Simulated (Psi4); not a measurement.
**M06-L/cc-pVDZ run of GeNH4Cl (SMILES [NH2][GeH2][Cl])**

What is the energy change on altering one bond length of GeNH4Cl at M06-L/cc-pVDZ? 

Program for the calculation: Psi4 1.11.

4 further runs of the same task are left out: 1 that didn't finish, 3 set aside as unsound or not needed.

## Step 1: The structure to begin with

GeNH4Cl has 7 atoms, charge 0, and is taken as a singlet. SMILES: `[NH2][GeH2][Cl]`. The coordinates come from a PBE0-D4/def2-TZVP relaxation. This is one conformer, not always the lowest.

Bond lengths: N1–Ge2 1.818 Å, Ge2–Cl3 2.176 Å, N1–H4 1.010 Å, N1–H5 1.010 Å, Ge2–H6 1.530 Å, Ge2–H7 1.530 Å. Angles: N1–Ge2–Cl3 112.8°, N1–Ge2–H6 108.7°, N1–Ge2–H7 108.7°, Cl3–Ge2–H6 105.8°, Cl3–Ge2–H7 105.8°, Ge2–N1–H4 115.0°, Ge2–N1–H5 115.0°, H6–Ge2–H7 115.1°, H4–N1–H5 109.1°.

## Step 2: A single-point energy at M06-L/cc-pVDZ

run.py reads:

```python
import psi4

psi4.set_memory('1600 MB')
psi4.set_num_threads(1)
psi4.set_output_file('clgeh4n.out', False)

geom = psi4.geometry("""
N
Ge 1 1.817825
Cl 2 2.17566 1 112.79902
H 1 1.01041 2 114.97642 3 63.95289
H 1 1.010337 4 109.06445 2 130.83004
H 2 1.529861 1 108.67206 5 179.00947
H 2 1.529784 6 115.10104 1 122.11281
units angstrom
symmetry c1
""")

options = {'basis': 'cc-pVDZ', 'puream': True, 'e_convergence': 1e-09, 'd_convergence': 1e-08, 'scf_type': 'pk', 'dft_radial_points': 99, 'dft_spherical_points': 590}
psi4.set_options(options)

e_tot, wfn = psi4.energy('M06-L', return_wfn=True)
psi4.oeprop(wfn, 'DIPOLE', 'MAYER_INDICES', 'MULLIKEN_CHARGES')
print('E =', round(e_tot, 9))
for k, v in sorted(psi4.core.scalar_variables().items()):
    print(f'{k:45s} {v:18.10f}')
```

Command:

```sh
$ python run.py
```

clgeh4n.out:

```text
[...]
  Running in c1 symmetry.
[...]
  Nuclear repulsion =  274.823488918745738
[...]
  Multiplicity = 1
[...]
  Nalpha       = 30
  Nbeta        = 30
[...]
    Number of basis functions: 79
[...]
   @RKS iter   1: -2593.54930399325076   -2.76295e+00   1.58598e-02 DIIS/ADIIS
[...]
   @RKS iter  12: -2594.32179847218231    1.81899e-12   2.98136e-09 DIIS
[...]
    Orbital Energies [Eh]
    ---------------------
    Doubly Occupied:
       1A   -398.157593     2A   -101.161251     3A    -49.753982
       4A    -44.175085     5A    -44.173811     6A    -44.173656
       7A    -14.179434     8A     -9.384281     9A     -7.089425
      10A     -7.082867    11A     -7.082689    12A     -6.271913
      13A     -4.396171    14A     -4.391831    15A     -4.390510
      16A     -1.181388    17A     -1.180069    18A     -1.177782
      19A     -1.175415    20A     -1.175390    21A     -0.827739
      22A     -0.766127    23A     -0.520381    24A     -0.457729
      25A     -0.372732    26A     -0.344019    27A     -0.342706
      28A     -0.283459    29A     -0.273412    30A     -0.241642
[...]
  @RKS Final Energy: -2594.32179847218231
   => Energetics <=
    Nuclear Repulsion Energy =            274.8234889187457384
    One-Electron Energy =               -4154.4586471855955097
    Two-Electron Energy =                1401.0403590418966360
    DFT Exchange-Correlation Energy =    -115.7269992472291449
    Empirical Dispersion Energy =           0.0000000000000000
    VV10 Nonlocal Energy =                  0.0000000000000000
    Total Energy =                      -2594.3217984721823086
[...]
 Multipole Moments:
 ------------------------------------------------------------------------------------
     Multipole            Electronic (a.u.)      Nuclear  (a.u.)        Total (a.u.)
 ------------------------------------------------------------------------------------
 L = 1.  Multiply by 2.5417464519 to convert [e a0] to [Debye]
 Dipole X            :          0.0002361           -0.0001426            0.0000935
 Dipole Y            :          1.7593235           -1.2716130            0.4877105
 Dipole Z            :          3.3901634           -4.0310629           -0.6408995
 Magnitude           :                                                    0.8053656
[...]
  Mulliken Charges: (a.u.)
   Center  Symbol    Alpha    Beta     Spin     Total
       1     N     3.69916  3.69916  0.00000 -0.39831
       2    GE    15.67913 15.67913  0.00000  0.64175
       3    CL     8.68133  8.68133  0.00000 -0.36266
       4     H     0.43557  0.43557  0.00000  0.12887
       5     H     0.43558  0.43558  0.00000  0.12884
       6     H     0.53462  0.53462  0.00000 -0.06925
       7     H     0.53462  0.53462  0.00000 -0.06924
   Total alpha = 30.00000, Total beta = 30.00000, Total charge = -0.00000
  Mayer Bond Indices:
[...]
```

The script printed:

```text
E = -2594.321798472
CURRENT ENERGY                                  -2594.3217984722
CURRENT REFERENCE ENERGY                        -2594.3217984722
DD SOLVATION ENERGY                                 0.0000000000
DFT FUNCTIONAL TOTAL ENERGY                     -2594.3217984722
DFT TOTAL ENERGY                                -2594.3217984722
DFT VV10 ENERGY                                     0.0000000000
DFT XC ENERGY                                    -115.7269992472
GRID ELECTRONS ALPHA                               29.9999997114
GRID ELECTRONS BETA                                29.9999997114
GRID ELECTRONS TOTAL                               59.9999994228
NUCLEAR REPULSION ENERGY                          274.8234889187
ONE-ELECTRON ENERGY                             -4154.4586471856
PCM POLARIZATION ENERGY                             0.0000000000
PE ENERGY                                           0.0000000000
SCF ITERATION ENERGY                            -2594.3217984722
SCF ITERATIONS                                     12.0000000000
SCF TOTAL ENERGY                                -2594.3217984722
TWO-ELECTRON ENERGY                              1401.0403590419
XC GRID RADIAL POINTS                              99.0000000000
XC GRID SPHERICAL POINTS                          590.0000000000
XC GRID TOTAL POINTS                           386699.0000000000
```

It took 1.8 min on 1 thread of AMD EPYC, shared host; peak memory 1.2 GiB.

## Step 3: The distorted shape: energy and forces at M06-L/cc-pVDZ

calc.inp reads:

```
memory 1600 MB

molecule m {
  0 1
  N     -1.443071     0.486499    -0.320787
  Ge    -0.070271    -0.025701     0.755113
  Cl    -0.255671    -2.083601     1.436413
  H     -2.351071     0.497799     0.122313
  H     -1.509071    -0.014301    -1.195787
  H     -0.090871     0.835899     2.019113
  H      1.880200     0.061300    -0.450600
  symmetry c1
}

set basis cc-pVDZ
set puream true
set e_convergence 1e-09
set d_convergence 1e-08
set scf_type pk
set dft_radial_points 99
set dft_spherical_points 590

e_tot, wfn = gradient("m06-l", return_wfn=True)
print_variables()
```

Command:

```sh
$ psi4 -n 1 calc.inp calc.out
```

calc.out:

```text
[...]
  Running in c1 symmetry.
[...]
  Nuclear repulsion =  270.292811220278054
[...]
  Multiplicity = 1
[...]
  Nalpha       = 30
  Nbeta        = 30
[...]
    Number of basis functions: 79
[...]
   @RKS iter   1: -2593.30120751939148   -2.72118e+00   1.62020e-02 ADIIS/DIIS
[...]
   @RKS iter  13: -2594.24964130237868    1.36424e-12   5.27343e-09 DIIS
[...]
    Orbital Energies [Eh]
    ---------------------
    Doubly Occupied:
       1A   -398.185353     2A   -101.175423     3A    -49.779605
       4A    -44.201025     5A    -44.200049     6A    -44.199123
       7A    -14.191503     8A     -9.398217     9A     -7.103562
      10A     -7.096778    11A     -7.096533    12A     -6.295057
      13A     -4.418594    14A     -4.415963    15A     -4.413211
      16A     -1.203189    17A     -1.201626    18A     -1.199944
      19A     -1.198729    20A     -1.197504    21A     -0.838924
      22A     -0.778323    23A     -0.516538    24A     -0.466447
      25A     -0.383511    26A     -0.356279    27A     -0.309989
      28A     -0.292125    29A     -0.257949    30A     -0.251719
[...]
  @RKS Final Energy: -2594.24964130237868
   => Energetics <=
    Nuclear Repulsion Energy =            270.2928112202780540
    One-Electron Energy =               -4144.4640464219746718
    Two-Electron Energy =                1395.5160136779470577
    DFT Exchange-Correlation Energy =    -115.5944197786288754
    Empirical Dispersion Energy =           0.0000000000000000
    VV10 Nonlocal Energy =                  0.0000000000000000
    Total Energy =                      -2594.2496413023786772
[...]
 Multipole Moments:
 ------------------------------------------------------------------------------------
     Multipole            Electronic (a.u.)      Nuclear  (a.u.)        Total (a.u.)
 ------------------------------------------------------------------------------------
 L = 1.  Multiply by 2.5417464519 to convert [e a0] to [Debye]
 Dipole X            :          2.1700518           -2.9221943           -0.7521425
 Dipole Y            :          0.5172100            0.0104350            0.5276450
 Dipole Z            :          2.5259120           -2.6677835           -0.1418715
 Magnitude           :                                                    0.9296532
[...]
  -Total Gradient:
     Atom            X                  Y                   Z
    ------   -----------------  -----------------  -----------------
       1       -0.007746742434    -0.008035332967     0.004454453753
       2       -0.045440468599    -0.001722190361     0.027992888653
       3       -0.001007230186     0.005174469028    -0.001408140265
       4        0.006017220165     0.001777619072    -0.003836168225
       5        0.001532898319     0.003756253485     0.004534182650
       6       -0.003176457269    -0.002091566627    -0.001055249003
       7        0.049887493584     0.001122733627    -0.030582247413
[...]
```

Wall time 3.2 min (1 thread of AMD EPYC, shared host); peak memory 1.1 GiB.

## Step 4: Results

Level: M06-L/cc-pVDZ.

```
                                                          quantity           value
                                         first shape: total energy  -2594.32180 Eh
                                        first shape: dipole moment          2.05 D
                                          first shape: HOMO energy        -6.58 eV
                                          first shape: LUMO energy         0.06 eV
                                        first shape: HOMO–LUMO gap         6.64 eV
                                     distorted shape: total energy  -2594.24964 Eh
                                    distorted shape: dipole moment          2.36 D
                                      distorted shape: HOMO energy        -6.85 eV
                                      distorted shape: LUMO energy        -2.58 eV
                                    distorted shape: HOMO–LUMO gap         4.27 eV
                         distorted shape: largest force on an atom      3.010 eV/Å
energy change with the Ge2–H7 bond stretched from 1.530 to 2.295 Å        1.963 eV
```

In words: With the Ge2–H7 bond stretched from 1.530 to 2.295 Å the energy rises by 1.96 eV (189 kJ/mol). The first shape isn't relaxed at this level, so the change isn't measured from a minimum. Mulliken charges (first shape) run from -0.40 on N1 to +0.64 on Ge2.
